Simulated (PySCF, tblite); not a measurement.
# GeI2: diradical character, part 3 of 3

tblite 0.8.0 and PySCF 2.14.0. Atoms count from 0.

### 14 Diradical character: TPSS/def2-SVP, geometry of multiplicity 1

The job: settings as JSON, then the geometry in Å.

```
{"job": {"kind": "bs", "xc": "TPSS", "basis": "def2-SVP", "rks": true, "grid": 2}, "charge": 0, "high_spin_multiplicity": 3}
Ge     0.012022     1.072417    -0.003759
I     -1.983674    -0.530793    -0.023250
I      1.994714    -0.546600     0.001902
```

With the program's defaults for keys left out, this is: TPSS/def2-SVP high-spin, broken-symmetry and restricted single points, gas phase.

The program printed:

```text
high-spin state, multiplicity 3
final grid: 41128 points
cycle   1  E = -2671.8910253067  dE = -2.339e-02  |g| = 1.818e-01  |ddm| = 6.904e-01
cycle   2  E = -2671.8672860589  dE =  2.374e-02  |g| = 2.199e-01  |ddm| = 5.284e-01
cycle   3  E = -2671.8958240389  dE = -2.854e-02  |g| = 1.067e-01  |ddm| = 5.140e-01
cycle   4  E = -2671.9034192095  dE = -7.595e-03  |g| = 4.431e-03  |ddm| = 1.614e-01
cycle   5  E = -2671.9034266043  dE = -7.395e-06  |g| = 2.994e-03  |ddm| = 1.420e-02
cycle   6  E = -2671.9034343956  dE = -7.791e-06  |g| = 5.295e-04  |ddm| = 6.312e-03
cycle   7  E = -2671.9034345781  dE = -1.825e-07  |g| = 3.448e-04  |ddm| = 1.796e-03
cycle   8  E = -2671.9034345849  dE = -6.841e-09  |g| = 3.169e-04  |ddm| = 1.760e-03
cycle   9  E = -2671.9034346933  dE = -1.083e-07  |g| = 5.669e-05  |ddm| = 1.073e-03
cycle  10  E = -2671.9034346966  dE = -3.323e-09  |g| = 1.745e-05  |ddm| = 1.657e-04
converged SCF energy = -2671.9034346966

broken-symmetry state, M_S = 0, start: spins of the second site flipped
final grid: 41128 points
cycle   1  E = -2671.9708760482  dE = -7.983e-02  |g| = 9.592e-02  |ddm| = 1.419e+00
cycle   2  E = -2671.9283075675  dE =  4.257e-02  |g| = 2.531e-01  |ddm| = 5.319e-01
cycle   3  E = -2671.9801319121  dE = -5.182e-02  |g| = 1.895e-02  |ddm| = 3.853e-01
cycle   4  E = -2671.9803861812  dE = -2.543e-04  |g| = 8.117e-03  |ddm| = 4.533e-02
cycle   5  E = -2671.9804247968  dE = -3.862e-05  |g| = 2.354e-03  |ddm| = 1.355e-02
cycle   6  E = -2671.9804303448  dE = -5.548e-06  |g| = 1.081e-03  |ddm| = 7.180e-03
cycle   7  E = -2671.9804317074  dE = -1.363e-06  |g| = 1.413e-04  |ddm| = 2.611e-03
cycle   8  E = -2671.9804317210  dE = -1.358e-08  |g| = 1.099e-04  |ddm| = 5.426e-04
cycle   9  E = -2671.9804317298  dE = -8.732e-09  |g| = 5.867e-05  |ddm| = 3.291e-04
converged SCF energy = -2671.9804317298

<S^2> high spin = 2.0046, broken symmetry = 0.0000
E(HS) - E(BS) = 16898.90 cm-1
J_noodleman = -16898.90 cm-1
J_unprojected = -8449.45 cm-1
J_yamaguchi = -8430.27 cm-1

restricted closed-shell singlet
final grid: 41128 points
cycle   1  E = -2671.8881707216  dE =  7.829e-02  |g| = 4.757e-01  |ddm| = 9.748e-01
cycle   2  E = -2671.6343347896  dE =  2.538e-01  |g| = 9.058e-01  |ddm| = 2.315e+00
cycle   3  E = -2671.9784626973  dE = -3.441e-01  |g| = 6.658e-02  |ddm| = 1.612e+00
cycle   4  E = -2671.9799185977  dE = -1.456e-03  |g| = 3.621e-02  |ddm| = 1.753e-01
cycle   5  E = -2671.9804172758  dE = -4.987e-04  |g| = 6.931e-03  |ddm| = 5.574e-02
cycle   6  E = -2671.9804311950  dE = -1.392e-05  |g| = 1.105e-03  |ddm| = 1.035e-02
cycle   7  E = -2671.9804317091  dE = -5.142e-07  |g| = 2.384e-04  |ddm| = 1.863e-03
cycle   8  E = -2671.9804317161  dE = -6.969e-09  |g| = 1.868e-04  |ddm| = 7.638e-04
cycle   9  E = -2671.9804317332  dE = -1.708e-08  |g| = 1.122e-05  |ddm| = 3.973e-04
cycle  10  E = -2671.9804317332  dE = -3.638e-11  |g| = 6.122e-06  |ddm| = 2.133e-05
converged SCF energy = -2671.9804317332
```

Wall time 18 s (1 thread of Arm Neoverse V1, shared host).

The broken-symmetry state collapsed to a closed shell, so its J has no meaning.

In short:

| quantity | value |
| --- | --- |
| closed shell less high spin | -48.3 kcal/mol |

### 15 Diradical character: TPSSh/def2-SVP, geometry of multiplicity 1

The job: settings as JSON, then the geometry in Å.

```
{"job": {"kind": "bs", "xc": "TPSSh", "basis": "def2-SVP", "rks": true, "grid": 2}, "charge": 0, "high_spin_multiplicity": 3}
Ge     0.012022     1.072417    -0.003759
I     -1.983674    -0.530793    -0.023250
I      1.994714    -0.546600     0.001902
```

With the program's defaults for keys left out, this is: TPSSh/def2-SVP high-spin, broken-symmetry and restricted single points, gas phase.

The program printed:

```text
high-spin state, multiplicity 3
final grid: 41128 points
cycle   1  E = -2671.9286650625  dE = -2.227e-02  |g| = 1.431e-01  |ddm| = 5.546e-01
cycle   2  E = -2671.9240409877  dE =  4.624e-03  |g| = 1.424e-01  |ddm| = 2.836e-01
cycle   3  E = -2671.9334970015  dE = -9.456e-03  |g| = 4.951e-02  |ddm| = 2.461e-01
cycle   4  E = -2671.9351772852  dE = -1.680e-03  |g| = 3.463e-03  |ddm| = 7.192e-02
cycle   5  E = -2671.9351948814  dE = -1.760e-05  |g| = 1.973e-03  |ddm| = 1.426e-02
cycle   6  E = -2671.9351998959  dE = -5.014e-06  |g| = 3.342e-04  |ddm| = 6.882e-03
cycle   7  E = -2671.9352002931  dE = -3.972e-07  |g| = 1.535e-04  |ddm| = 2.596e-03
cycle   8  E = -2671.9352003180  dE = -2.489e-08  |g| = 4.213e-05  |ddm| = 4.663e-04
cycle   9  E = -2671.9352003203  dE = -2.365e-09  |g| = 1.640e-05  |ddm| = 1.881e-04
converged SCF energy = -2671.9352003203

broken-symmetry state, M_S = 0, start: spins of the second site flipped
final grid: 41128 points
cycle   1  E = -2671.9988343925  dE = -7.585e-02  |g| = 8.583e-02  |ddm| = 1.069e+00
cycle   2  E = -2671.9827596504  dE =  1.607e-02  |g| = 1.839e-01  |ddm| = 4.600e-01
cycle   3  E = -2672.0096549454  dE = -2.690e-02  |g| = 1.762e-02  |ddm| = 2.798e-01
cycle   4  E = -2672.0105904199  dE = -9.355e-04  |g| = 1.070e-02  |ddm| = 8.224e-02
cycle   5  E = -2672.0110924406  dE = -5.020e-04  |g| = 4.989e-03  |ddm| = 7.621e-02
cycle   6  E = -2672.0112342337  dE = -1.418e-04  |g| = 2.003e-03  |ddm| = 6.008e-02
cycle   7  E = -2672.0112399467  dE = -5.713e-06  |g| = 3.117e-04  |ddm| = 8.967e-03
cycle   8  E = -2672.0112400385  dE = -9.177e-08  |g| = 1.017e-04  |ddm| = 7.829e-04
cycle   9  E = -2672.0112400465  dE = -8.020e-09  |g| = 2.135e-05  |ddm| = 1.982e-04
converged SCF energy = -2672.0112400465

<S^2> high spin = 2.0059, broken symmetry = 0.0000
E(HS) - E(BS) = 16688.79 cm-1
J_noodleman = -16688.79 cm-1
J_unprojected = -8344.40 cm-1
J_yamaguchi = -8319.92 cm-1

restricted closed-shell singlet
final grid: 41128 points
cycle   1  E = -2671.9616905049  dE =  3.700e-02  |g| = 3.538e-01  |ddm| = 7.918e-01
cycle   2  E = -2671.8461797976  dE =  1.155e-01  |g| = 6.427e-01  |ddm| = 1.595e+00
cycle   3  E = -2672.0108396849  dE = -1.647e-01  |g| = 3.542e-02  |ddm| = 1.059e+00
cycle   4  E = -2672.0111606089  dE = -3.209e-04  |g| = 1.588e-02  |ddm| = 7.435e-02
cycle   5  E = -2672.0112384516  dE = -7.784e-05  |g| = 2.511e-03  |ddm| = 2.216e-02
cycle   6  E = -2672.0112399899  dE = -1.538e-06  |g| = 4.140e-04  |ddm| = 3.763e-03
cycle   7  E = -2672.0112400441  dE = -5.417e-08  |g| = 8.871e-05  |ddm| = 6.925e-04
cycle   8  E = -2672.0112400468  dE = -2.688e-09  |g| = 2.100e-05  |ddm| = 1.579e-04
converged SCF energy = -2672.0112400468
```

Wall time 12 s (1 thread of Arm Neoverse V1, shared host).

The broken-symmetry state collapsed to a closed shell, so its J has no meaning.

From this job:

| quantity | value |
| --- | --- |
| closed shell less high spin | -47.7 kcal/mol |

### 16 Diradical character: TPSSh/def2-SVP, other SCF options, geometry of multiplicity 1

The job: settings as JSON, then the geometry in Å.

```
{"job": {"kind": "bs", "xc": "TPSSh", "basis": "def2-SVP", "rks": true, "grid": 2, "scf": {"level_shift": 0.3, "max_cycle": 89}}, "charge": 0, "high_spin_multiplicity": 3}
Ge     0.012022     1.072417    -0.003759
I     -1.983674    -0.530793    -0.023250
I      1.994714    -0.546600     0.001902
```

Method: TPSSh/def2-SVP high-spin, broken-symmetry and restricted single points, gas phase.

The program printed:

```text
high-spin state, multiplicity 3
final grid: 41128 points
cycle   1  E = -2669.3763422149  dE = -6.031e+01  |g| = 2.708e+00  |ddm| = 7.927e+00
cycle   2  E = -2669.9138162158  dE = -5.375e-01  |g| = 2.021e+00  |ddm| = 5.887e+00
cycle   3  E = -2671.8091000205  dE = -1.895e+00  |g| = 4.260e-01  |ddm| = 2.037e+00
cycle   4  E = -2671.8956858599  dE = -8.659e-02  |g| = 1.984e-01  |ddm| = 5.989e-01
cycle   5  E = -2671.9069017261  dE = -1.122e-02  |g| = 4.309e-02  |ddm| = 1.672e-01
cycle   6  E = -2671.9092218779  dE = -2.320e-03  |g| = 1.802e-02  |ddm| = 9.209e-02
cycle   7  E = -2671.9099242290  dE = -7.024e-04  |g| = 9.241e-03  |ddm| = 5.659e-02
cycle   8  E = -2671.9101671874  dE = -2.430e-04  |g| = 5.755e-03  |ddm| = 3.095e-02
cycle   9  E = -2671.9102610430  dE = -9.386e-05  |g| = 3.454e-03  |ddm| = 1.838e-02
cycle  10  E = -2671.9102985686  dE = -3.753e-05  |g| = 2.091e-03  |ddm| = 1.275e-02
[... 69 cycles left out ...]
cycle  80  E = -2671.9103443972  dE = -2.211e-06  |g| = 2.580e-03  |ddm| = 1.665e-03
cycle  81  E = -2671.9103473161  dE = -2.919e-06  |g| = 2.502e-03  |ddm| = 1.990e-03
cycle  82  E = -2671.9103495054  dE = -2.189e-06  |g| = 2.551e-03  |ddm| = 1.830e-03
cycle  83  E = -2671.9103517665  dE = -2.261e-06  |g| = 2.627e-03  |ddm| = 1.855e-03
cycle  84  E = -2671.9103569773  dE = -5.211e-06  |g| = 2.455e-03  |ddm| = 2.944e-03
cycle  85  E = -2671.9103614278  dE = -4.451e-06  |g| = 2.501e-03  |ddm| = 2.876e-03
cycle  86  E = -2671.9103658573  dE = -4.429e-06  |g| = 2.572e-03  |ddm| = 2.842e-03
cycle  87  E = -2671.9103745426  dE = -8.685e-06  |g| = 1.921e-03  |ddm| = 3.806e-03
cycle  88  E = -2671.9103795958  dE = -5.053e-06  |g| = 2.138e-03  |ddm| = 3.289e-03
cycle  89  E = -2671.9103852017  dE = -5.606e-06  |g| = 2.348e-03  |ddm| = 3.350e-03
SCF not converged, last energy = -2671.9103852017

broken-symmetry state, M_S = 0, start: spins of the second site flipped
final grid: 41128 points
cycle   1  E = -2671.9095901647  dE = -1.635e-03  |g| = 1.392e-02  |ddm| = 6.209e-02
cycle   2  E = -2671.9099340359  dE = -3.439e-04  |g| = 6.889e-03  |ddm| = 3.035e-02
cycle   3  E = -2671.9101268340  dE = -1.928e-04  |g| = 5.624e-03  |ddm| = 2.483e-02
cycle   4  E = -2671.9104001104  dE = -2.733e-04  |g| = 7.375e-03  |ddm| = 2.852e-02
cycle   5  E = -2671.9108992174  dE = -4.991e-04  |g| = 1.056e-02  |ddm| = 3.669e-02
cycle   6  E = -2671.9119120598  dE = -1.013e-03  |g| = 1.550e-02  |ddm| = 5.230e-02
cycle   7  E = -2671.9139045697  dE = -1.993e-03  |g| = 2.268e-02  |ddm| = 7.347e-02
cycle   8  E = -2671.9177018687  dE = -3.797e-03  |g| = 3.182e-02  |ddm| = 1.015e-01
cycle   9  E = -2671.9242360934  dE = -6.534e-03  |g| = 4.440e-02  |ddm| = 1.353e-01
cycle  10  E = -2671.9336790811  dE = -9.443e-03  |g| = 6.218e-02  |ddm| = 1.683e-01
[... 21 cycles left out ...]
cycle  32  E = -2672.0112380418  dE = -1.760e-06  |g| = 5.864e-04  |ddm| = 2.107e-03
cycle  33  E = -2672.0112390244  dE = -9.826e-07  |g| = 3.949e-04  |ddm| = 1.563e-03
cycle  34  E = -2672.0112395173  dE = -4.929e-07  |g| = 2.729e-04  |ddm| = 1.116e-03
cycle  35  E = -2672.0112397652  dE = -2.479e-07  |g| = 2.012e-04  |ddm| = 7.905e-04
cycle  36  E = -2672.0112398978  dE = -1.327e-07  |g| = 1.402e-04  |ddm| = 5.805e-04
cycle  37  E = -2672.0112399687  dE = -7.084e-08  |g| = 1.000e-04  |ddm| = 4.311e-04
cycle  38  E = -2672.0112400060  dE = -3.733e-08  |g| = 7.001e-05  |ddm| = 3.149e-04
cycle  39  E = -2672.0112400253  dE = -1.928e-08  |g| = 5.123e-05  |ddm| = 2.275e-04
cycle  40  E = -2672.0112400355  dE = -1.021e-08  |g| = 3.740e-05  |ddm| = 1.665e-04
cycle  41  E = -2672.0112400410  dE = -5.497e-09  |g| = 2.627e-05  |ddm| = 1.228e-04
level shift removed, Fock matrix diagonalised once more
converged SCF energy = -2672.0112400410

<S^2> high spin = 2.0059, broken symmetry = 0.0000
E(HS) - E(BS) = 22135.08 cm-1
J_noodleman = -22135.08 cm-1
J_unprojected = -11067.54 cm-1
J_yamaguchi = -11034.92 cm-1

restricted closed-shell singlet
final grid: 41128 points
cycle   1  E = -2671.9949554258  dE = -3.417e-02  |g| = 2.556e-01  |ddm| = 9.084e-01
cycle   2  E = -2672.0030204906  dE = -8.065e-03  |g| = 2.197e-01  |ddm| = 5.228e-01
cycle   3  E = -2672.0091715123  dE = -6.151e-03  |g| = 6.615e-02  |ddm| = 1.018e-01
cycle   4  E = -2672.0109199249  dE = -1.748e-03  |g| = 1.975e-02  |ddm| = 7.243e-02
cycle   5  E = -2672.0111466233  dE = -2.267e-04  |g| = 8.598e-03  |ddm| = 2.550e-02
cycle   6  E = -2672.0112031483  dE = -5.653e-05  |g| = 5.197e-03  |ddm| = 1.398e-02
cycle   7  E = -2672.0112232813  dE = -2.013e-05  |g| = 3.704e-03  |ddm| = 8.161e-03
cycle   8  E = -2672.0112327273  dE = -9.446e-06  |g| = 2.523e-03  |ddm| = 5.093e-03
cycle   9  E = -2672.0112367532  dE = -4.026e-06  |g| = 1.764e-03  |ddm| = 3.252e-03
cycle  10  E = -2672.0112385969  dE = -1.844e-06  |g| = 1.190e-03  |ddm| = 2.110e-03
cycle  11  E = -2672.0112394046  dE = -8.078e-07  |g| = 8.010e-04  |ddm| = 1.376e-03
cycle  12  E = -2672.0112397700  dE = -3.653e-07  |g| = 5.307e-04  |ddm| = 9.107e-04
cycle  13  E = -2672.0112399258  dE = -1.559e-07  |g| = 3.521e-04  |ddm| = 5.912e-04
cycle  14  E = -2672.0112399942  dE = -6.841e-08  |g| = 2.326e-04  |ddm| = 3.891e-04
cycle  15  E = -2672.0112400237  dE = -2.952e-08  |g| = 1.554e-04  |ddm| = 2.548e-04
cycle  16  E = -2672.0112400368  dE = -1.307e-08  |g| = 1.031e-04  |ddm| = 1.685e-04
cycle  17  E = -2672.0112400425  dE = -5.705e-09  |g| = 6.858e-05  |ddm| = 1.111e-04
level shift removed, Fock matrix diagonalised once more
converged SCF energy = -2672.0112400425
```

Wall time 56 s (1 thread of Arm Neoverse V1, shared host).

Diagnosis: the SCF of the high-spin state did not converge, so J is no result here.

### 17 Diradical character: HF/def2-SVP, grid 4, geometry of multiplicity 1

The job: settings as JSON, then the geometry in Å.

```
{"job": {"kind": "bs", "xc": "HF", "basis": "def2-SVP", "rks": true, "grid": 4}, "charge": 0, "high_spin_multiplicity": 3}
Ge     0.012022     1.072417    -0.003759
I     -1.983674    -0.530793    -0.023250
I      1.994714    -0.546600     0.001902
```

Method: HF/def2-SVP high-spin, broken-symmetry and restricted single points, gas phase.

The program printed:

```text
high-spin state, multiplicity 3
final grid: 93368 points
cycle   1  E = -2666.2927906501  dE = -6.276e+01  |g| = 2.199e+00  |ddm| = 7.574e+00
cycle   2  E = -2667.1053017951  dE = -8.125e-01  |g| = 1.450e+00  |ddm| = 5.186e+00
cycle   3  E = -2668.2835537221  dE = -1.178e+00  |g| = 4.186e-01  |ddm| = 2.429e+00
cycle   4  E = -2668.4188198413  dE = -1.353e-01  |g| = 1.045e-01  |ddm| = 7.357e-01
cycle   5  E = -2668.4286039607  dE = -9.784e-03  |g| = 3.626e-02  |ddm| = 1.921e-01
cycle   6  E = -2668.4308594552  dE = -2.255e-03  |g| = 1.509e-02  |ddm| = 1.018e-01
cycle   7  E = -2668.4314094783  dE = -5.500e-04  |g| = 5.852e-03  |ddm| = 5.796e-02
cycle   8  E = -2668.4315042056  dE = -9.473e-05  |g| = 2.793e-03  |ddm| = 2.340e-02
cycle   9  E = -2668.4315369038  dE = -3.270e-05  |g| = 1.541e-03  |ddm| = 1.523e-02
cycle  10  E = -2668.4315486166  dE = -1.171e-05  |g| = 8.725e-04  |ddm| = 9.143e-03
cycle  11  E = -2668.4315538334  dE = -5.217e-06  |g| = 3.428e-04  |ddm| = 7.823e-03
cycle  12  E = -2668.4315546098  dE = -7.764e-07  |g| = 1.071e-04  |ddm| = 3.370e-03
cycle  13  E = -2668.4315546642  dE = -5.443e-08  |g| = 3.789e-05  |ddm| = 8.965e-04
cycle  14  E = -2668.4315546680  dE = -3.796e-09  |g| = 1.827e-05  |ddm| = 1.482e-04
converged SCF energy = -2668.4315546680

broken-symmetry state, M_S = 0, start: spins of the second site flipped
final grid: 93368 points
cycle   1  E = -2668.4549595464  dE = -4.549e-02  |g| = 6.468e-02  |ddm| = 4.002e-01
cycle   2  E = -2668.4706615279  dE = -1.570e-02  |g| = 4.035e-02  |ddm| = 2.318e-01
cycle   3  E = -2668.4794866542  dE = -8.825e-03  |g| = 2.743e-02  |ddm| = 2.113e-01
cycle   4  E = -2668.4830674691  dE = -3.581e-03  |g| = 1.867e-02  |ddm| = 1.420e-01
cycle   5  E = -2668.4857067674  dE = -2.639e-03  |g| = 1.087e-02  |ddm| = 1.610e-01
cycle   6  E = -2668.4869414202  dE = -1.235e-03  |g| = 6.469e-03  |ddm| = 1.343e-01
cycle   7  E = -2668.4875728432  dE = -6.314e-04  |g| = 3.526e-03  |ddm| = 1.245e-01
cycle   8  E = -2668.4877934316  dE = -2.206e-04  |g| = 1.940e-03  |ddm| = 8.013e-02
cycle   9  E = -2668.4879112179  dE = -1.178e-04  |g| = 1.053e-03  |ddm| = 8.173e-02
cycle  10  E = -2668.4879422090  dE = -3.099e-05  |g| = 4.322e-04  |ddm| = 5.330e-02
cycle  11  E = -2668.4879453926  dE = -3.184e-06  |g| = 1.071e-04  |ddm| = 2.716e-02
cycle  12  E = -2668.4879455118  dE = -1.192e-07  |g| = 4.894e-05  |ddm| = 4.735e-03
cycle  13  E = -2668.4879455152  dE = -3.360e-09  |g| = 2.598e-05  |ddm| = 4.102e-04
converged SCF energy = -2668.4879455152

<S^2> high spin = 2.0245, broken symmetry = 0.0000
E(HS) - E(BS) = 12376.36 cm-1
J_noodleman = -12376.36 cm-1
J_unprojected = -6188.18 cm-1
J_yamaguchi = -6113.40 cm-1

restricted closed-shell singlet
final grid: 93368 points
cycle   1  E = -2668.4862896031  dE = -6.887e-03  |g| = 4.941e-02  |ddm| = 2.744e-01
cycle   2  E = -2668.4874726257  dE = -1.183e-03  |g| = 2.611e-02  |ddm| = 1.099e-01
cycle   3  E = -2668.4877999577  dE = -3.273e-04  |g| = 9.649e-03  |ddm| = 4.229e-02
cycle   4  E = -2668.4879265864  dE = -1.266e-04  |g| = 3.757e-03  |ddm| = 3.281e-02
cycle   5  E = -2668.4879441468  dE = -1.756e-05  |g| = 8.977e-04  |ddm| = 1.458e-02
cycle   6  E = -2668.4879454488  dE = -1.302e-06  |g| = 2.095e-04  |ddm| = 4.823e-03
cycle   7  E = -2668.4879455134  dE = -6.467e-08  |g| = 7.417e-05  |ddm| = 1.068e-03
cycle   8  E = -2668.4879455217  dE = -8.265e-09  |g| = 1.592e-05  |ddm| = 4.367e-04
converged SCF energy = -2668.4879455217
```

Wall time 4.4 s (1 thread of Arm Neoverse V1, shared host).

The broken-symmetry state collapsed to a closed shell, so its J has no meaning.

Key values:

| quantity | value |
| --- | --- |
| closed shell less high spin | -35.4 kcal/mol |

### 18 The levels compared

J for H = −2J S1·S2; the gap is low spin less high spin (projected; unprojected where the broken-symmetry state collapsed; or NEVPT2):

| step | level | geometry | J (cm⁻¹) | gap (kcal/mol) | time |
| --- | --- | --- | --- | --- | --- |
| 5 | CASSCF and SC-NEVPT2/def2-SVP (2,2) | geometry of multiplicity 3 | – | -37.8 | 3.3 s |
| 7 | TPSS/def2-SVP | geometry of multiplicity 3 | – | -40.9 | 16 s |
| 8 | TPSSh/def2-SVP | geometry of multiplicity 3 | – | -39.9 | 12 s |
| 9 | TPSSh/def2-SVP, other SCF options | geometry of multiplicity 3 | – | -39.9 | 29 s |
| 11 | CASSCF and SC-NEVPT2/def2-SVP (2,2) | geometry of multiplicity 1 | – | -47.1 | 3.2 s |
| 12 | CASSCF and SC-NEVPT2/def2-SVP (4,4) | geometry of multiplicity 1 | – | -46.7 | 2.2 s |
| 13 | HF/def2-SVP | geometry of multiplicity 1 | – | -35.4 | 2.4 s |
| 14 | TPSS/def2-SVP | geometry of multiplicity 1 | – | -48.3 | 18 s |
| 15 | TPSSh/def2-SVP | geometry of multiplicity 1 | – | -47.7 | 12 s |
| 17 | HF/def2-SVP, grid 4 | geometry of multiplicity 1 | – | -35.4 | 4.4 s |

CASSCF times leave out a start SCF that an earlier step had already made.

### 19 Summary of results

What follows sums up all 3 parts.

| quantity | value |
| --- | --- |
| low less high spin (NEVPT2) (step 5, CASSCF and SC-NEVPT2/def2-SVP (2,2), geometry of multiplicity 3) | -37.8 kcal/mol |
| diradical index y0 (step 5, CASSCF and SC-NEVPT2/def2-SVP (2,2), geometry of multiplicity 3) | 0.06 |
| relaxed multiplicity 1 less 3 (PBE0-D3(BJ)/def2-SVP, unprojected, ⟨S²⟩ 0.00 and 2.01) | -44.5 kcal/mol |
| runs | 1 failed, 0 ended on unsound input |

Step 6 is set aside for J and the spin gap: the broken-symmetry state has ⟨S²⟩ 0.06 where antiparallel sites give about 1.0, so the electrons meant to stay apart are largely paired. In steps 5, 11, 12 y0 is under 0.15: in the low-spin state the magnetic electrons pair up in one orbital, so J is a formal number and only the gap is given.
